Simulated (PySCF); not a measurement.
# GeH₇PSi: core binding energies at several levels of theory, part 2 of 2

PySCF 2.14.0. Atoms count from 0. Earlier steps stand in the parts before.

### 7 X-ray photoelectron lines: HF, X2C

The job: settings as JSON, then the geometry in Å.

```
{"job": {"kind": "xps", "xc": "HF"}, "charge": 0, "multiplicity": 1}
Si     1.625685     0.697598     0.075439
Ge    -0.171650    -0.822471    -0.298849
P     -2.153721     0.408641    -0.337267
H      2.935810    -0.022353     0.091768
H      1.647825     1.729471    -1.005133
H      1.432354     1.379814     1.391926
H     -0.183945    -1.923625     0.782635
H     -0.020575    -1.494371    -1.678423
H     -2.993468    -0.721840    -0.091585
H     -2.068856     0.748587     1.048922
```

Method: delta-SCF UKS HF, pcX-2 on the ionised atom, pcseg-1 elsewhere, spin-free X2C.

The program printed:

```text
ground state, core basis on atom 0 (Si), 140 functions
  cycle   1  E = -2727.35075890  |g| = 2.66e-01
  cycle   2  E = -2727.38819784  |g| = 8.25e-02
  cycle   3  E = -2727.39184880  |g| = 2.83e-02
  cycle   4  E = -2727.39231153  |g| = 4.62e-03
  cycle   5  E = -2727.39232966  |g| = 1.27e-03
  cycle   6  E = -2727.39233136  |g| = 3.27e-04
  E(ground) = -2727.39233136 Eh
hole in Si 1s of atom 0
  cycle   1  E = -2658.44421907  |g| = 4.32e+00
  cycle   2  E = -2659.40187036  |g| = 1.02e+00
  cycle   3  E = -2659.50771813  |g| = 8.19e-02
  cycle   4  E = -2659.50970773  |g| = 1.40e-02
  cycle   5  E = -2659.50984759  |g| = 4.51e-03
  cycle   6  E = -2659.50988533  |g| = 2.30e-03
  cycle   7  E = -2659.50990028  |g| = 1.17e-03
  cycle   8  E = -2659.50990500  |g| = 4.91e-04
  E(ion) = -2659.50990500 Eh   <S^2> = 0.7552   hole on atom = 1.000   binding energy = 1847.175 eV
hole in Si 2p of atom 0
  cycle   1  E = -2723.15537963  |g| = 1.20e+00
  cycle   2  E = -2723.45475334  |g| = 4.05e-01
  cycle   3  E = -2723.48684161  |g| = 2.75e-02
  cycle   4  E = -2723.48747756  |g| = 1.04e-02
  cycle   5  E = -2723.48763192  |g| = 5.34e-03
  cycle   6  E = -2723.48770572  |g| = 2.45e-03
  cycle   7  E = -2723.48772510  |g| = 1.01e-03
  cycle   8  E = -2723.48772820  |g| = 4.05e-04
  E(ion) = -2723.48772820 Eh   <S^2> = 0.7640   hole on atom = 1.002   binding energy = 106.250 eV
  2p3/2 = 106.046 eV   2p1/2 = 106.640 eV
ground state, core basis on atom 2 (P), 140 functions
  cycle   1  E = -2727.42256239  |g| = 8.40e-02
  cycle   2  E = -2727.42273565  |g| = 7.07e-03
  cycle   3  E = -2727.42274509  |g| = 1.74e-03
  cycle   4  E = -2727.42274628  |g| = 5.92e-04
  cycle   5  E = -2727.42274655  |g| = 1.36e-04
  E(ground) = -2727.42274655 Eh
hole in P 1s of atom 2
  cycle   1  E = -2647.25706844  |g| = 4.68e+00
  cycle   2  E = -2648.24725760  |g| = 1.09e+00
  cycle   3  E = -2648.38025479  |g| = 1.12e-01
  cycle   4  E = -2648.38426224  |g| = 2.02e-02
  cycle   5  E = -2648.38448776  |g| = 4.86e-03
  cycle   6  E = -2648.38453104  |g| = 2.47e-03
  cycle   7  E = -2648.38454810  |g| = 1.30e-03
  cycle   8  E = -2648.38455409  |g| = 6.00e-04
  cycle   9  E = -2648.38455543  |g| = 1.58e-04
  E(ion) = -2648.38455543 Eh   <S^2> = 0.7555   hole on atom = 1.000   binding energy = 2150.739 eV
hole in P 2p of atom 2
  cycle   1  E = -2722.04263638  |g| = 1.34e+00
  cycle   2  E = -2722.37422750  |g| = 4.86e-01
  cycle   3  E = -2722.42458443  |g| = 2.85e-02
  cycle   4  E = -2722.42526308  |g| = 1.08e-02
  cycle   5  E = -2722.42540423  |g| = 5.02e-03
  cycle   6  E = -2722.42546054  |g| = 2.37e-03
  cycle   7  E = -2722.42547690  |g| = 1.22e-03
  cycle   8  E = -2722.42548206  |g| = 5.20e-04
  cycle   9  E = -2722.42548295  |g| = 1.49e-04
  E(ion) = -2722.42548295 Eh   <S^2> = 0.7613   hole on atom = 1.002   binding energy = 135.982 eV
  2p3/2 = 135.711 eV   2p1/2 = 136.563 eV
```

Run time: 15 s. Hardware: 1 thread of Arm Neoverse V1, shared host; peak memory 0.49 GiB.

Binding energies by hole, beside the orbital energy of the ground state; the difference holds orbital relaxation and, for a density functional, its self-interaction error:

| hole | stands for | environment | ΔSCF (eV; 2p as the shell's mean) | −ε (eV) | ⟨S²⟩ |
| --- | --- | --- | --- | --- | --- |
| Si1s on Si0 | Si0 | silicon bonded to Ge, 3 H | 1847.17 | 1876.2 | 0.755 |
| Si2p on Si0 | Si0 | silicon bonded to Ge, 3 H | 106.24 | 115.3 | 0.764 |
| P1s on P2 | P2 | phosphorus bonded to Ge, 2 H | 2150.74 | 2181.4 | 0.755 |
| P2p on P2 | P2 | phosphorus bonded to Ge, 2 H | 135.99 | 146.4 | 0.761 |

With the spin-orbit splitting: Si0 2p3/2 106.05, 2p1/2 106.64 eV; P2 2p3/2 135.71, 2p1/2 136.56 eV. The table gives each 2p level as the mean over the whole 2p shell (two parts 2p3/2, one part 2p1/2), which differs a little from the single hole in the log.

### 8 Core holes by ΔSCF: SCAN, X2C

Same as in step 7 but for these lines:

```diff
@@ -1,2 +1,2 @@
-{"job": {"kind": "xps", "xc": "HF"}, "charge": 0, "multiplicity": 1}
+{"job": {"kind": "xps", "basis": "pcX-1"}, "charge": 0, "multiplicity": 1}
 Si     1.625685     0.697598     0.075439
```

Method: delta-SCF UKS SCAN, pcX-1 on the ionised atom, pcseg-1 elsewhere, spin-free X2C.

The program printed:

```text
ground state, core basis on atom 0 (Si), 120 functions
  cycle   1  E = -2730.36734023  |g| = 1.93e-01
  cycle   2  E = -2730.36279409  |g| = 2.14e-01
  cycle   3  E = -2730.37900580  |g| = 3.98e-02
  cycle   4  E = -2730.37971556  |g| = 9.73e-03
  cycle   5  E = -2730.37975998  |g| = 2.08e-03
  cycle   6  E = -2730.37976574  |g| = 7.29e-04
  cycle   7  E = -2730.37976113  |g| = 1.57e-04
  E(ground) = -2730.52122168 Eh
hole in Si 1s of atom 0
  cycle   1  E = -2661.44940662  |g| = 4.35e+00
  cycle   2  E = -2661.04986271  |g| = 2.24e+00
  cycle   3  E = -2661.76617199  |g| = 9.28e-01
  cycle   4  E = -2662.45301374  |g| = 2.84e-01
  cycle   5  E = -2662.51078965  |g| = 9.71e-02
  cycle   6  E = -2662.51682667  |g| = 4.33e-02
  cycle   7  E = -2662.51823867  |g| = 9.80e-03
  cycle   8  E = -2662.51831452  |g| = 2.62e-03
  cycle   9  E = -2662.51832067  |g| = 7.44e-04
  cycle  10  E = -2662.51831962  |g| = 2.61e-04
  E(ion) = -2662.66830759 Eh   <S^2> = 0.7524   hole on atom = 1.000   binding energy = 1846.372 eV
hole in Si 2p of atom 0
  cycle   1  E = -2726.10453317  |g| = 1.22e+00
  cycle   2  E = -2725.86341889  |g| = 1.12e+00
  cycle   3  E = -2726.37683632  |g| = 2.59e-01
  cycle   4  E = -2726.43009942  |g| = 9.47e-02
  cycle   5  E = -2726.43630104  |g| = 3.65e-02
  cycle   6  E = -2726.43734081  |g| = 7.52e-03
  cycle   7  E = -2726.43738033  |g| = 2.72e-03
  cycle   8  E = -2726.43738468  |g| = 4.88e-04
  E(ion) = -2726.59121506 Eh   <S^2> = 0.7525   hole on atom = 1.002   binding energy = 106.941 eV
  2p3/2 = 106.726 eV   2p1/2 = 107.345 eV
ground state, core basis on atom 2 (P), 120 functions
  cycle   1  E = -2730.39818345  |g| = 2.16e-01
  cycle   2  E = -2730.39789784  |g| = 5.15e-02
  cycle   3  E = -2730.39755180  |g| = 6.28e-02
  cycle   4  E = -2730.39896901  |g| = 6.14e-03
  cycle   5  E = -2730.39897918  |g| = 2.14e-03
  cycle   6  E = -2730.39898388  |g| = 2.39e-04
  E(ground) = -2730.55136705 Eh
hole in P 1s of atom 2
  cycle   1  E = -2650.23782950  |g| = 4.71e+00
  cycle   2  E = -2650.32476101  |g| = 2.15e+00
  cycle   3  E = -2650.77912150  |g| = 9.19e-01
  cycle   4  E = -2651.31844359  |g| = 3.21e-01
  cycle   5  E = -2651.38836431  |g| = 6.48e-02
  cycle   6  E = -2651.39075098  |g| = 2.96e-02
  cycle   7  E = -2651.39135753  |g| = 7.04e-03
  cycle   8  E = -2651.39139035  |g| = 2.87e-03
  cycle   9  E = -2651.39139561  |g| = 5.25e-04
  cycle  10  E = -2651.39139560  |g| = 2.35e-04
  E(ion) = -2651.54575114 Eh   <S^2> = 0.7520   hole on atom = 1.000   binding energy = 2149.852 eV
hole in P 2p of atom 2
  cycle   1  E = -2724.97351373  |g| = 1.38e+00
  cycle   2  E = -2724.81162391  |g| = 1.19e+00
  cycle   3  E = -2725.30818275  |g| = 2.70e-01
  cycle   4  E = -2725.35915992  |g| = 9.21e-02
  cycle   5  E = -2725.36554842  |g| = 1.90e-02
  cycle   6  E = -2725.36577626  |g| = 8.80e-03
  cycle   7  E = -2725.36582871  |g| = 2.72e-03
  cycle   8  E = -2725.36583757  |g| = 9.25e-04
  cycle   9  E = -2725.36584027  |g| = 4.09e-04
  E(ion) = -2725.53027809 Eh   <S^2> = 0.7536   hole on atom = 1.002   binding energy = 136.631 eV
  2p3/2 = 136.405 eV   2p1/2 = 137.292 eV
```

Wall time 13 s (1 thread of Arm Neoverse V1, shared host); peak memory 0.47 GiB.

The holes in one table. −ε is the ground-state orbital energy:

| hole | stands for | environment | ΔSCF (eV; 2p as the shell's mean) | −ε (eV) | ⟨S²⟩ |
| --- | --- | --- | --- | --- | --- |
| Si1s on Si0 | Si0 | silicon bonded to Ge, 3 H | 1846.37 | 1793.5 | 0.752 |
| Si2p on Si0 | Si0 | silicon bonded to Ge, 3 H | 106.93 | 96.4 | 0.753 |
| P1s on P2 | P2 | phosphorus bonded to Ge, 2 H | 2149.85 | 2092.8 | 0.752 |
| P2p on P2 | P2 | phosphorus bonded to Ge, 2 H | 136.70 | 125.8 | 0.754 |

With the spin-orbit splitting: Si0 2p3/2 106.73, 2p1/2 107.35 eV; P2 2p3/2 136.40, 2p1/2 137.29 eV. The table gives each 2p level as the mean over the whole 2p shell (two parts 2p3/2, one part 2p1/2), which differs a little from the single hole in the log.

### 9 Core-electron binding energies: SCAN, X2C

Same as in step 8 but for these lines:

```diff
@@ -1,2 +1,2 @@
-{"job": {"kind": "xps", "basis": "pcX-1"}, "charge": 0, "multiplicity": 1}
+{"job": {"kind": "xps", "basis": "def2-TZVP"}, "charge": 0, "multiplicity": 1}
 Si     1.625685     0.697598     0.075439
```

Level: delta-SCF UKS SCAN, def2-TZVP on the ionised atom, pcseg-1 elsewhere, spin-free X2C.

The program printed:

```text
ground state, core basis on atom 0 (Si), 117 functions
  cycle   1  E = -2730.31233897  |g| = 1.95e-01
  cycle   2  E = -2730.30796046  |g| = 2.15e-01
  cycle   3  E = -2730.32408282  |g| = 4.15e-02
  cycle   4  E = -2730.32485283  |g| = 9.14e-03
  cycle   5  E = -2730.32489163  |g| = 2.08e-03
  cycle   6  E = -2730.32489477  |g| = 6.80e-04
  cycle   7  E = -2730.32489153  |g| = 1.82e-04
  E(ground) = -2730.46718917 Eh
hole in Si 1s of atom 0
  cycle   1  E = -2661.37423720  |g| = 2.95e+00
  cycle   2  E = -2660.06111641  |g| = 2.05e+00
  cycle   3  E = -2657.44404383  |g| = 1.92e+00
  cycle   4  E = -2662.27683352  |g| = 2.41e-01
  cycle   5  E = -2662.29532821  |g| = 1.79e-01
  cycle   6  E = -2662.32219743  |g| = 2.85e-02
  cycle   7  E = -2662.32276735  |g| = 1.22e-02
  cycle   8  E = -2662.32289373  |g| = 3.41e-03
  cycle   9  E = -2662.32289973  |g| = 1.30e-03
  cycle  10  E = -2662.32290220  |g| = 4.08e-04
  E(ion) = -2662.47332653 Eh   <S^2> = 0.7523   hole on atom = 1.000   binding energy = 1850.207 eV
hole in Si 2p of atom 0
  cycle   1  E = -2726.04764360  |g| = 1.18e+00
  cycle   2  E = -2725.36220055  |g| = 1.28e+00
  cycle   3  E = -2726.23693067  |g| = 3.81e-01
  cycle   4  E = -2726.36498074  |g| = 1.19e-01
  cycle   5  E = -2726.37310081  |g| = 5.76e-02
  cycle   6  E = -2726.37574972  |g| = 1.24e-02
  cycle   7  E = -2726.37587027  |g| = 3.63e-03
  cycle   8  E = -2726.37587839  |g| = 9.77e-04
  cycle   9  E = -2726.37588031  |g| = 3.57e-04
  E(ion) = -2726.53105904 Eh   <S^2> = 0.7522   hole on atom = 1.003   binding energy = 107.108 eV
  2p3/2 = 106.898 eV   2p1/2 = 107.508 eV
ground state, core basis on atom 2 (P), 117 functions
  cycle   1  E = -2730.31987736  |g| = 4.12e-02
  cycle   2  E = -2730.31947498  |g| = 5.09e-02
  cycle   3  E = -2730.32045039  |g| = 8.59e-03
  cycle   4  E = -2730.32047173  |g| = 1.88e-03
  cycle   5  E = -2730.32047648  |g| = 4.09e-04
  E(ground) = -2730.47449105 Eh
hole in P 1s of atom 2
  cycle   1  E = -2650.13744254  |g| = 3.19e+00
  cycle   2  E = -2648.47589915  |g| = 2.12e+00
  cycle   3  E = -2641.99467338  |g| = 2.30e+00
  cycle   4  E = -2651.10920852  |g| = 2.78e-01
  cycle   5  E = -2651.12644352  |g| = 2.27e-01
  cycle   6  E = -2651.16403898  |g| = 2.18e-02
  cycle   7  E = -2651.16430500  |g| = 9.78e-03
  cycle   8  E = -2651.16437380  |g| = 1.85e-03
  cycle   9  E = -2651.16437679  |g| = 9.00e-04
  cycle  10  E = -2651.16437836  |g| = 3.55e-04
  E(ion) = -2651.32009256 Eh   <S^2> = 0.7520   hole on atom = 1.000   binding energy = 2153.901 eV
hole in P 2p of atom 2
  cycle   1  E = -2724.89040526  |g| = 1.32e+00
  cycle   2  E = -2724.41727046  |g| = 1.27e+00
  cycle   3  E = -2725.15151316  |g| = 3.77e-01
  cycle   4  E = -2725.26744569  |g| = 1.16e-01
  cycle   5  E = -2725.27660646  |g| = 4.19e-02
  cycle   6  E = -2725.27788696  |g| = 9.71e-03
  cycle   7  E = -2725.27795119  |g| = 3.55e-03
  cycle   8  E = -2725.27796250  |g| = 1.35e-03
  cycle   9  E = -2725.27796160  |g| = 5.89e-04
  cycle  10  E = -2725.27796240  |g| = 2.79e-04
  E(ion) = -2725.44507422 Eh   <S^2> = 0.7537   hole on atom = 1.002   binding energy = 136.857 eV
  2p3/2 = 136.635 eV   2p1/2 = 137.509 eV
```

Run time: 15 s. Hardware: 1 thread of Arm Neoverse V1, shared host; peak memory 0.47 GiB.

The holes in one table. −ε is the ground-state orbital energy:

| hole | stands for | environment | ΔSCF (eV; 2p as the shell's mean) | −ε (eV) | ⟨S²⟩ |
| --- | --- | --- | --- | --- | --- |
| Si1s on Si0 | Si0 | silicon bonded to Ge, 3 H | 1850.21 | 1794.5 | 0.752 |
| Si2p on Si0 | Si0 | silicon bonded to Ge, 3 H | 107.10 | 96.5 | 0.752 |
| P1s on P2 | P2 | phosphorus bonded to Ge, 2 H | 2153.90 | 2093.9 | 0.752 |
| P2p on P2 | P2 | phosphorus bonded to Ge, 2 H | 136.93 | 125.9 | 0.754 |

With the spin-orbit splitting: Si0 2p3/2 106.90, 2p1/2 107.51 eV; P2 2p3/2 136.64, 2p1/2 137.51 eV. The table gives each 2p level as the mean over the whole 2p shell (two parts 2p3/2, one part 2p1/2), which differs a little from the single hole in the log.

### 10 X-ray photoelectron lines: SCAN, non-relativistic

Same as in step 9 but for these lines:

```diff
@@ -1,2 +1,2 @@
-{"job": {"kind": "xps", "basis": "def2-TZVP"}, "charge": 0, "multiplicity": 1}
+{"job": {"kind": "xps", "x2c": false}, "charge": 0, "multiplicity": 1}
 Si     1.625685     0.697598     0.075439
```

Level: delta-SCF UKS SCAN, pcX-2 on the ionised atom, pcseg-1 elsewhere, non-relativistic.

The program printed:

```text
ground state, core basis on atom 0 (Si), 140 functions
  cycle   1  E = -2711.80387223  |g| = 3.66e-01
  cycle   2  E = -2711.79688319  |g| = 2.61e-01
  cycle   3  E = -2711.81383710  |g| = 1.24e-01
  cycle   4  E = -2711.81997214  |g| = 1.81e-02
  cycle   5  E = -2711.82010936  |g| = 2.60e-03
  cycle   6  E = -2711.82011064  |g| = 7.03e-04
  cycle   7  E = -2711.82011271  |g| = 3.76e-04
  E(ground) = -2711.96166499 Eh
hole in Si 1s of atom 0
  cycle   1  E = -2643.05792930  |g| = 4.32e+00
  cycle   2  E = -2641.92047383  |g| = 2.42e+00
  cycle   3  E = -2636.82311562  |g| = 2.06e+00
  cycle   4  E = -2643.26700863  |g| = 8.38e-01
  cycle   5  E = -2644.04121462  |g| = 3.05e-01
  cycle   6  E = -2644.10206627  |g| = 1.44e-01
  cycle   7  E = -2644.11830986  |g| = 5.53e-02
  cycle   8  E = -2644.12083753  |g| = 2.17e-02
  cycle   9  E = -2644.12115138  |g| = 6.34e-03
  cycle  10  E = -2644.12118291  |g| = 1.84e-03
  cycle  11  E = -2644.12118575  |g| = 4.96e-04
  E(ion) = -2644.26972349 Eh   <S^2> = 0.7525   hole on atom = 1.000   binding energy = 1841.992 eV
hole in Si 2p of atom 0
  cycle   1  E = -2707.54758577  |g| = 1.22e+00
  cycle   2  E = -2707.03803753  |g| = 1.28e+00
  cycle   3  E = -2707.77868751  |g| = 3.34e-01
  cycle   4  E = -2707.87011177  |g| = 1.19e-01
  cycle   5  E = -2707.87881679  |g| = 5.00e-02
  cycle   6  E = -2707.88072570  |g| = 1.22e-02
  cycle   7  E = -2707.88083425  |g| = 4.06e-03
  cycle   8  E = -2707.88084590  |g| = 8.81e-04
  cycle   9  E = -2707.88084544  |g| = 3.37e-04
  E(ion) = -2708.03426346 Eh   <S^2> = 0.7525   hole on atom = 1.002   binding energy = 106.870 eV
  2p3/2 = 106.658 eV   2p1/2 = 107.274 eV
ground state, core basis on atom 2 (P), 140 functions
  cycle   1  E = -2711.81601987  |g| = 4.88e-02
  cycle   2  E = -2711.81567155  |g| = 5.40e-02
  cycle   3  E = -2711.81642434  |g| = 8.32e-03
  cycle   4  E = -2711.81644745  |g| = 2.75e-03
  cycle   5  E = -2711.81644982  |g| = 6.47e-04
  cycle   6  E = -2711.81644820  |g| = 1.12e-04
  E(ground) = -2711.96898685 Eh
hole in P 1s of atom 2
  cycle   1  E = -2631.87811925  |g| = 4.68e+00
  cycle   2  E = -2630.38739294  |g| = 2.48e+00
  cycle   3  E = -2623.09171942  |g| = 2.43e+00
  cycle   4  E = -2632.95971623  |g| = 3.04e-01
  cycle   5  E = -2632.98039130  |g| = 2.67e-01
  cycle   6  E = -2633.02574683  |g| = 3.26e-02
  cycle   7  E = -2633.02637998  |g| = 1.11e-02
  cycle   8  E = -2633.02646249  |g| = 2.70e-03
  cycle   9  E = -2633.02646805  |g| = 1.02e-03
  cycle  10  E = -2633.02646791  |g| = 3.81e-04
  E(ion) = -2633.17925932 Eh   <S^2> = 0.7521   hole on atom = 1.000   binding energy = 2143.978 eV
hole in P 2p of atom 2
  cycle   1  E = -2706.39170335  |g| = 1.37e+00
  cycle   2  E = -2706.03308451  |g| = 1.30e+00
  cycle   3  E = -2706.69454451  |g| = 3.31e-01
  cycle   4  E = -2706.77561922  |g| = 1.20e-01
  cycle   5  E = -2706.78528963  |g| = 3.32e-02
  cycle   6  E = -2706.78594591  |g| = 1.37e-02
  cycle   7  E = -2706.78606761  |g| = 3.96e-03
  cycle   8  E = -2706.78607778  |g| = 1.31e-03
  cycle   9  E = -2706.78607937  |g| = 6.09e-04
  cycle  10  E = -2706.78607702  |g| = 2.52e-04
  E(ion) = -2706.95054172 Eh   <S^2> = 0.7539   hole on atom = 1.002   binding energy = 136.559 eV
  2p3/2 = 136.331 eV   2p1/2 = 137.210 eV
```

Wall time 16 s (1 thread of Arm Neoverse V1, shared host); peak memory 0.47 GiB.

The holes in one table. −ε is the ground-state orbital energy:

| hole | stands for | environment | ΔSCF (eV; 2p as the shell's mean) | −ε (eV) | ⟨S²⟩ |
| --- | --- | --- | --- | --- | --- |
| Si1s on Si0 | Si0 | silicon bonded to Ge, 3 H | 1841.99 | 1789.3 | 0.753 |
| Si2p on Si0 | Si0 | silicon bonded to Ge, 3 H | 106.86 | 96.4 | 0.752 |
| P1s on P2 | P2 | phosphorus bonded to Ge, 2 H | 2143.98 | 2087.2 | 0.752 |
| P2p on P2 | P2 | phosphorus bonded to Ge, 2 H | 136.62 | 125.8 | 0.754 |

With the spin-orbit splitting: Si0 2p3/2 106.66, 2p1/2 107.27 eV; P2 2p3/2 136.33, 2p1/2 137.21 eV. The table gives each 2p level as the mean over the whole 2p shell (two parts 2p3/2, one part 2p1/2), which differs a little from the single hole in the log.

### 11 What came out

The summary covers parts 1 to 2.

| quantity | value |
| --- | --- |
| point group | C1 |
| rotational constants (main isotopes) | 6.09, 2.02, 1.59 GHz |
| Si1s binding energies, SCAN/pcX-2 | Si0 1846.34 eV |
| Si2p binding energies, SCAN/pcX-2 | Si0 106.82 eV |
| P1s binding energies, SCAN/pcX-2 | P2 2149.82 eV |
| P2p binding energies, SCAN/pcX-2 | P2 136.57 eV |
| Si1s binding energies, B3LYP/pcX-2 | Si0 1844.95 eV |
| Si2p binding energies, B3LYP/pcX-2 | Si0 106.75 eV |
| P1s binding energies, B3LYP/pcX-2 | P2 2148.07 eV |
| P2p binding energies, B3LYP/pcX-2 | P2 136.38 eV |
| Si1s binding energies, PBE0/pcX-2 | Si0 1844.13 eV |
| Si2p binding energies, PBE0/pcX-2 | Si0 106.45 eV |
| P1s binding energies, PBE0/pcX-2 | P2 2147.36 eV |
| P2p binding energies, PBE0/pcX-2 | P2 136.15 eV |
| Si1s binding energies, PBE/pcX-2 | Si0 1843.00 eV |
| Si2p binding energies, PBE/pcX-2 | Si0 106.13 eV |
| P1s binding energies, PBE/pcX-2 | P2 2146.11 eV |
| P2p binding energies, PBE/pcX-2 | P2 135.79 eV |
| Si1s binding energies, HF/pcX-2 | Si0 1847.17 eV |
| Si2p binding energies, HF/pcX-2 | Si0 106.24 eV |
| P1s binding energies, HF/pcX-2 | P2 2150.74 eV |
| P2p binding energies, HF/pcX-2 | P2 135.99 eV |
| Si1s binding energies, SCAN/pcX-1 | Si0 1846.37 eV |
| Si2p binding energies, SCAN/pcX-1 | Si0 106.93 eV |
| P1s binding energies, SCAN/pcX-1 | P2 2149.85 eV |
| P2p binding energies, SCAN/pcX-1 | P2 136.70 eV |
| Si1s binding energies, SCAN/def2-TZVP | Si0 1850.21 eV |
| Si2p binding energies, SCAN/def2-TZVP | Si0 107.10 eV |
| P1s binding energies, SCAN/def2-TZVP | P2 2153.90 eV |
| P2p binding energies, SCAN/def2-TZVP | P2 136.93 eV |
| Si1s binding energies, SCAN/pcX-2, non-relativistic | Si0 1841.99 eV |
| Si2p binding energies, SCAN/pcX-2, non-relativistic | Si0 106.86 eV |
| P1s binding energies, SCAN/pcX-2, non-relativistic | P2 2143.98 eV |
| P2p binding energies, SCAN/pcX-2, non-relativistic | P2 136.62 eV |

**Reading.** Over 6 steps the energy fell by 0.146 eV; of the close pairs, P2–H8 changed most, 1.377 to 1.430 Å.
